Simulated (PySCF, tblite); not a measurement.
# C₅H₉BO₂: geometry, infrared bands and NMR shifts

Wanted: the infrared bands and NMR shifts of C₅H₉BO₂ (`B1OC[C@@H](C2CC2)O1`), by calculation.

Computed with tblite 0.8.0 and PySCF 2.14.0, with density-fitted response routines of our own, on a single molecule in the gas phase. Atoms count from 0, in the outputs and in this text.

## (1) The molecule as given

17 atoms, charge 0, multiplicity 1; geometry from: force field or distance geometry start.

Bonds of the start (Å): B0–O1 1.47, O1–C2 1.42, C2–C3 1.52, C3–C4 1.50, C4–C5 1.50, C5–C6 1.51, C3–O7 1.39, O7–B0 1.47, C6–C4 1.52, B0–H8 1.20, C2–H9 1.10, C2–H10 1.11, C3–H11 1.11, C4–H12 1.11, C5–H13 1.12, C5–H14 1.12, C6–H15 1.09, C6–H16 1.11.

## (2) Geometry optimisation with GFN2-xTB

The job: settings as JSON, then the geometry in Å.

```
{"job": {"kind": "relax", "xc": "GFN2-xTB", "basis": "xTB"}, "charge": 0, "multiplicity": 1}
B     -2.656000    -0.022700    -0.732100
O     -2.563600    -0.651800     0.590700
C     -1.256800    -0.292900     0.997900
C     -0.525900     0.153900    -0.253100
C      0.811500    -0.489400    -0.437600
C      1.898000    -0.318500     0.579400
C      1.919400     0.526200    -0.674000
O     -1.324200    -0.208900    -1.331600
H     -3.189600     1.047500    -0.849300
H     -0.793100    -1.137800     1.520200
H     -1.381400     0.591600     1.658100
H     -0.472200     1.262000    -0.263900
H      0.871400    -1.442400    -1.002200
H      2.724700    -1.069200     0.618700
H      1.665600     0.178200     1.555500
H      2.606900     0.296000    -1.489700
H      1.658500     1.590200    -0.497000
```

On the command line:

```console
OMP_NUM_THREADS=1 python probes_run.py task.json out
```

This one command runs all jobs of the session in turn.

What it wrote:

```text
step      E/eV     max force
  0    -670.78356    2.786
  1    -671.15073    1.485
  2    -671.34618    1.314
  3    -671.43266    1.206
  4    -671.64755    1.561
  5    -671.82068    1.144
  6    -672.00904    1.692
  7    -672.18551    1.370
  8    -672.37772    0.822
  9    -672.45748    0.633
 10    -672.54181    0.896
 11    -672.62167    0.780
 12    -672.67254    0.553
 13    -672.71279    0.648
 14    -672.74718    0.525
 15    -672.77081    0.392
 16    -672.79037    0.347
 17    -672.80503    0.282
 18    -672.81985    0.362
 19    -672.83104    0.233
 20    -672.83937    0.260
 21    -672.84764    0.223
 22    -672.85714    0.348
 23    -672.86550    0.323
 24    -672.87202    0.213
 25    -672.87710    0.196
 26    -672.88167    0.249
 27    -672.88599    0.211
 28    -672.89017    0.197
 29    -672.89477    0.227
 30    -672.89988    0.275
 31    -672.90478    0.287
 32    -672.90881    0.180
 33    -672.91190    0.140
 34    -672.91491    0.157
 35    -672.91790    0.135
 36    -672.92049    0.109
 37    -672.92292    0.107
 38    -672.92552    0.100
 39    -672.92775    0.130
 40    -672.92956    0.107
 41    -672.93126    0.114
 42    -672.93334    0.114
 43    -672.93561    0.105
 44    -672.93751    0.106
 45    -672.93892    0.104
 46    -672.94045    0.084
 47    -672.94205    0.101
 48    -672.94367    0.097
 49    -672.94460    0.073
 50    -672.94518    0.068
 51    -672.94573    0.063
 52    -672.94640    0.065
 53    -672.94707    0.053
 54    -672.94766    0.053
 55    -672.94816    0.042
 56    -672.94868    0.052
 57    -672.94921    0.056
 58    -672.94970    0.055
 59    -672.95012    0.053
 60    -672.95051    0.053
 61    -672.95093    0.049
 62    -672.95142    0.055
 63    -672.95195    0.055
 64    -672.95242    0.042
 65    -672.95276    0.036
 66    -672.95301    0.035
 67    -672.95323    0.044
 68    -672.95347    0.042
 69    -672.95372    0.042
 70    -672.95393    0.038
 71    -672.95407    0.026
 72    -672.95415    0.019
 73    -672.95422    0.018
 74    -672.95429    0.023
 75    -672.95436    0.022
 76    -672.95442    0.015
 77    -672.95445    0.012
 78    -672.95448    0.011
 79    -672.95450    0.012
 80    -672.95453    0.013
 81    -672.95456    0.015
 82    -672.95460    0.019
 83    -672.95465    0.019
 84    -672.95472    0.020
 85    -672.95484    0.028
 86    -672.95501    0.033
 87    -672.95521    0.030
 88    -672.95545    0.034
 89    -672.95575    0.036
 90    -672.95611    0.047
 91    -672.95646    0.049
 92    -672.95671    0.046
 93    -672.95688    0.033
 94    -672.95705    0.032
 95    -672.95721    0.031
 96    -672.95733    0.023
 97    -672.95739    0.018
 98    -672.95742    0.016
 99    -672.95745    0.011
100    -672.95748    0.011
101    -672.95749    0.008
```

Along the way: (not every step is listed)

| step | energy from step 0 (eV) | largest force (eV/Å) |
| --- | --- | --- |
| 0 | 0.0000 | 2.7859 |
| 1 | -0.3672 | 1.4845 |
| 2 | -0.5626 | 1.3140 |
| 3 | -0.6491 | 1.2061 |
| 4 | -0.8640 | 1.5605 |
| 5 | -1.0371 | 1.1438 |
| 6 | -1.2255 | 1.6919 |
| 7 | -1.4020 | 1.3702 |
| 8 | -1.5942 | 0.8219 |
| 16 | -2.0068 | 0.3471 |
| 24 | -2.0885 | 0.2135 |
| 32 | -2.1253 | 0.1805 |
| 40 | -2.1460 | 0.1070 |
| 48 | -2.1601 | 0.0972 |
| 56 | -2.1651 | 0.0523 |
| 64 | -2.1689 | 0.0417 |
| 72 | -2.1706 | 0.0193 |
| 80 | -2.1710 | 0.0132 |
| 88 | -2.1719 | 0.0344 |
| 96 | -2.1738 | 0.0234 |
| 97 | -2.1738 | 0.0175 |
| 98 | -2.1739 | 0.0157 |
| 99 | -2.1739 | 0.0115 |
| 100 | -2.1739 | 0.0110 |
| 101 | -2.1739 | 0.0081 |

Distances of close pairs at the start and the end, largest changes first:

| bond | before (Å) | after (Å) | change (Å) |
| --- | --- | --- | --- |
| B0–O7 | 1.472 | 1.355 | -0.117 |
| B0–O1 | 1.468 | 1.358 | -0.110 |
| B0–H8 | 1.202 | 1.160 | -0.041 |
| C5–H14 | 1.120 | 1.080 | -0.040 |
| C5–H13 | 1.117 | 1.079 | -0.038 |
| C2–C3 | 1.516 | 1.553 | +0.037 |
| C3–O7 | 1.390 | 1.421 | +0.031 |
| C6–H16 | 1.110 | 1.079 | -0.031 |

The final coordinates are the input of the step that follows.

## (3) Harmonic vibrations with GFN2-xTB

The job: settings as JSON, then the geometry in Å.

```
{"job": {"kind": "ir", "xc": "GFN2-xTB", "basis": "xTB"}, "charge": 0, "multiplicity": 1}
B     -2.525001     0.035635    -0.790527
O     -2.581648    -0.514394     0.449275
C     -1.346108    -0.292777     1.097167
C     -0.470350     0.456468     0.055742
C      0.759270    -0.326220    -0.342961
C      1.992669    -0.243366     0.505829
C      1.974599     0.389314    -0.850836
O     -1.335460     0.626414    -1.058757
H     -3.409366     0.007849    -1.540984
H     -0.909132    -1.256833     1.375634
H     -1.520251     0.298834     2.000821
H     -0.179977     1.451790     0.414511
H      0.517807    -1.281842    -0.792939
H      2.574884    -1.140063     0.652746
H      1.968412     0.404353     1.369206
H      2.543816    -0.069290    -1.644101
H      1.938839     1.466161    -0.909738
```

What it wrote:

```text
mode    cm-1     km/mol
  1      57.9      0.29
  2      85.0      1.05
  3     180.8      0.21
  4     293.5      0.11
  5     343.9      5.62
  6     411.8      6.86
  7     468.4      9.52
  8     721.0      5.34
  9     748.8     10.62
 10     772.6     82.51
 11     791.4      1.77
 12     836.1      2.02
 13     859.1      0.91
 14     896.2      2.63
 15     971.6      1.16
 16     979.7      0.33
 17     994.8     12.35
 18    1018.5     27.83
 19    1038.6      2.91
 20    1062.4     26.54
 21    1070.3      0.15
 22    1079.4      0.69
 23    1099.0      4.75
 24    1141.1    146.57
 25    1152.7      2.67
 26    1153.0     10.01
 27    1165.9    305.40
 28    1195.3      5.16
 29    1241.0      3.86
 30    1257.3     66.85
 31    1273.7      7.73
 32    1299.8     60.16
 33    1397.5      0.83
 34    1439.6      0.20
 35    1473.0      1.07
 36    1492.4      0.38
 37    2741.8    117.47
 38    2896.9     32.62
 39    2925.8     47.40
 40    2945.0     32.11
 41    3047.8     22.56
 42    3090.7     23.40
 43    3095.2      4.29
 44    3097.4     22.77
 45    3114.9     56.55
```

Which atoms move in the most intense modes:

| cm⁻¹ | km/mol | atoms |
| --- | --- | --- |
| 773 | 82.5 | H8 66 %, B0 30 % |
| 1141 | 146.6 | B0 30 %, O1 23 %, O7 17 % |
| 1166 | 305.4 | B0 46 %, H11 12 %, O7 11 % |
| 1257 | 66.8 | H11 59 %, C3 11 % |
| 1300 | 60.2 | H9 29 %, H10 28 %, C2 13 % |
| 2742 | 117.5 | H8 91 % |
| 2926 | 47.4 | H9 49 %, H10 39 % |
| 3115 | 56.5 | H15 33 %, H16 26 %, H13 17 %, H14 12 % |

## (4) NMR shieldings: PBE0/pcSseg-1

The job, as its differences from that of step 3:

```diff
@@ -1,2 +1,2 @@
-{"job": {"kind": "ir", "xc": "GFN2-xTB", "basis": "xTB"}, "charge": 0, "multiplicity": 1}
+{"job": {"kind": "nmr", "xc": "PBE0", "basis": "pcSseg-1"}, "charge": 0, "multiplicity": 1}
 B     -2.525001     0.035635    -0.790527
```

With the program's defaults for keys left out, this is: GIAO PBE0/pcSseg-1 NMR shielding, non-relativistic, gas phase.

What it wrote:

```text
coarse grid: 14272 points
cycle   1  E = -370.6476878628  dE =  1.371e+00  |g| = 7.779e-01  |ddm| = 3.615e+00
cycle   2  E = -370.5406580449  dE =  1.070e-01  |g| = 1.110e+00  |ddm| = 1.262e+00
cycle   3  E = -370.7599648808  dE = -2.193e-01  |g| = 7.251e-02  |ddm| = 7.800e-01
cycle   4  E = -370.7608340643  dE = -8.692e-04  |g| = 3.354e-02  |ddm| = 7.363e-02
cycle   5  E = -370.7610943015  dE = -2.602e-04  |g| = 7.530e-03  |ddm| = 3.400e-02
cycle   6  E = -370.7611052709  dE = -1.097e-05  |g| = 2.800e-03  |ddm| = 7.597e-03
cycle   7  E = -370.7611066199  dE = -1.349e-06  |g| = 6.184e-04  |ddm| = 1.990e-03
final grid: 138016 points
cycle   8  E = -370.8303138646  dE = -4.872e-05  |g| = 1.277e-02  |ddm| = 3.150e-02
cycle   9  E = -370.8302845412  dE =  2.932e-05  |g| = 1.810e-02  |ddm| = 2.008e-02
cycle  10  E = -370.8303460669  dE = -6.153e-05  |g| = 1.239e-03  |ddm| = 1.197e-02
cycle  11  E = -370.8303463961  dE = -3.292e-07  |g| = 2.257e-04  |ddm| = 1.103e-03
cycle  12  E = -370.8303464058  dE = -9.652e-09  |g| = 8.614e-05  |ddm| = 2.531e-04
cycle  13  E = -370.8303464071  dE = -1.343e-09  |g| = 3.700e-05  |ddm| = 9.248e-05
cycle  14  E = -370.8303464073  dE = -2.252e-10  |g| = 1.028e-05  |ddm| = 2.694e-05
converged SCF energy = -370.8303464073

GIAO shielding tensors (ppm)
atom      isotropic    diamagn.    paramagn.     s11        s22        s33       span
  0 B       73.018     199.451    -126.433     64.815     70.367     83.872     19.057
  1 O      196.189     392.012    -195.823     56.107    249.467    282.993    226.886
  2 C      111.773     251.085    -139.312     79.608    103.221    152.489     72.881
  3 C      100.221     245.433    -145.212     69.926     93.310    137.427     67.501
  4 C      164.893     247.527     -82.634    132.015    149.398    213.266     81.251
  5 C      184.627     253.640     -69.013    158.257    180.220    215.403     57.146
  6 C      180.016     253.371     -73.356    149.558    176.798    213.690     64.132
  7 O      168.455     393.242    -224.787     41.364    214.472    249.529    208.165
  8 H       27.755      29.700      -1.945     25.114     26.232     31.918      6.804
  9 H       27.456      31.778      -4.322     22.854     28.567     30.948      8.093
 10 H       27.171      30.622      -3.451     22.790     27.108     31.614      8.824
 11 H       28.141      32.542      -4.401     24.852     28.358     31.212      6.360
 12 H       30.911      32.539      -1.628     24.641     29.588     38.504     13.863
 13 H       31.255      30.755       0.500     25.771     26.477     41.516     15.745
 14 H       31.713      32.009      -0.296     26.238     28.734     40.168     13.931
 15 H       30.987      30.423       0.564     25.349     26.461     41.152     15.803
 16 H       31.300      31.408      -0.108     25.833     28.136     39.932     14.099
```

It took 45 s on 1 thread of Arm Neoverse N1, shared host; peak memory 0.82 GiB.

The references, computed at this level on geometries of the same kind, shield at (ppm): ¹H TMS 31.72, ¹³C TMS 186.9, ¹⁷O H2O 336.1, ¹¹B BF3·OEt2 100.1. Their shielding less the atom's gives the shift. The references are single molecules in the gas phase, so shifts against H2O, NH3 or PH3 are not on the usual liquid scales.

| atoms | environment | σ (ppm) | δ (ppm) | δ scaled to CDCl3 |
| --- | --- | --- | --- | --- |
| C3 | sp3 CH bonded to O | 100.2 | 86.7 | 82.7 |
| C2 | sp3 CH2 bonded to O | 111.8 | 75.2 | 71.4 |
| C4 | three-membered-ring carbon | 164.9 | 22.0 | 19.6 |
| C6 | three-membered-ring carbon | 180.0 | 6.9 | 4.8 |
| C5 | three-membered-ring carbon | 184.6 | 2.3 | 0.3 |
| H10 | hydrogen on an sp3 CH2 bonded to O | 27.17 | 4.55 | 4.39 |
| H9 | hydrogen on an sp3 CH2 bonded to O | 27.46 | 4.26 | 4.12 |
| H8 | hydrogen on a boron bonded to 2 O, in a 5-membered ring | 27.75 | 3.96 | – |
| H11 | hydrogen on an sp3 CH bonded to O | 28.14 | 3.58 | 3.48 |
| H12 | hydrogen on a three-membered-ring carbon | 30.91 | 0.81 | 0.87 |
| H15 | hydrogen on a three-membered-ring carbon | 30.99 | 0.73 | 0.79 |
| H13 | hydrogen on a three-membered-ring carbon | 31.25 | 0.46 | 0.54 |
| H16 | hydrogen on a three-membered-ring carbon | 31.30 | 0.42 | 0.50 |
| H14 | hydrogen on a three-membered-ring carbon | 31.71 | 0.00 | 0.11 |
| B0 | boron bonded to 2 O, H, in a 5-membered ring | 73.0 | 27.1 | – |
| O7 | oxygen bonded to C, B, in a 5-membered ring | 168.5 | 167.6 | – |
| O1 | oxygen bonded to C, B, in a 5-membered ring | 196.2 | 139.9 | – |

The scaled column applies a straight-line fit of computed shieldings to shifts measured in CDCl3 (root-mean-square error 0.16 ppm for H, 1.9 ppm for C).

The run also stored atomic charges by several schemes (e):

| atoms | Mulliken | IAO | Hirshfeld | ESP fit |
| --- | --- | --- | --- | --- |
| B0 | 0.47 | 0.36 | 0.21 | 0.64 |
| O1 | -0.49 | -0.40 | -0.19 | -0.50 |
| C2 | 0.11 | -0.08 | 0.01 | 0.19 |
| C3 | 0.04 | 0.07 | 0.05 | 0.18 |
| C4 | -0.27 | -0.14 | -0.05 | -0.22 |
| C5 | -0.19 | -0.30 | -0.09 | -0.37 |
| C6 | -0.17 | -0.29 | -0.09 | -0.22 |
| O7 | -0.48 | -0.40 | -0.18 | -0.52 |

Mayer bond orders: B0–O1 1.17, O1–C2 0.89, C2–C3 1.03, C3–C4 0.98, C4–C5 0.93, C5–C6 0.98, C3–O7 0.87, O7–B0 1.17, C6–C4 0.95.

Ring of atoms B0, O1, C2, C3, O7: NICS(0) -5.6, NICS(1) -2.4, NICS(1)zz -4.3 ppm.

Ring of atoms C4, C5, C6: NICS(0) -43.1, NICS(1) -8.8, NICS(1)zz -22.4 ppm.

In rings of three or four atoms NICS is ruled by the nearby σ bonds, so it says little on aromaticity.

## (5) Outcome

| quantity | value |
| --- | --- |
| strongest single infrared mode (GFN2-xTB) | 1166 cm⁻¹, 305 km/mol |
| zero-point energy (GFN2-xTB) | 86.4 kcal/mol |
| ¹³C shifts against TMS (PBE0/pcSseg-1) | 86.7, 75.2, 22.0, 6.9, 2.3 ppm |
| ¹H shifts against TMS (PBE0/pcSseg-1) | 4.55, 4.26, 3.96, 3.58, 0.81, 0.73, 0.46, 0.42, 0.00 ppm |
| ¹¹B shifts against BF3·OEt2 (PBE0/pcSseg-1) | 27.1 ppm |
| ¹⁷O shifts against H2O (PBE0/pcSseg-1) | 167.6, 139.9 ppm |

Over 101 steps the energy fell by 2.174 eV; of the bonded pairs, B0–O7 changed most, 1.472 to 1.355 Å. All 45 modes are real, so the xTB geometry is a minimum. The strongest single mode, at 1166 cm⁻¹, has its largest shares on B0, H11 and O7 (the list is cut at 3 atoms). GFN2-xTB is a fitted tight-binding method: band positions and strengths are rough. Its intensities can rank the bands wrongly. At PBE0/pcSseg-1: The widest tensor belongs to O1: span 227 ppm, with a paramagnetic part of -196 ppm.
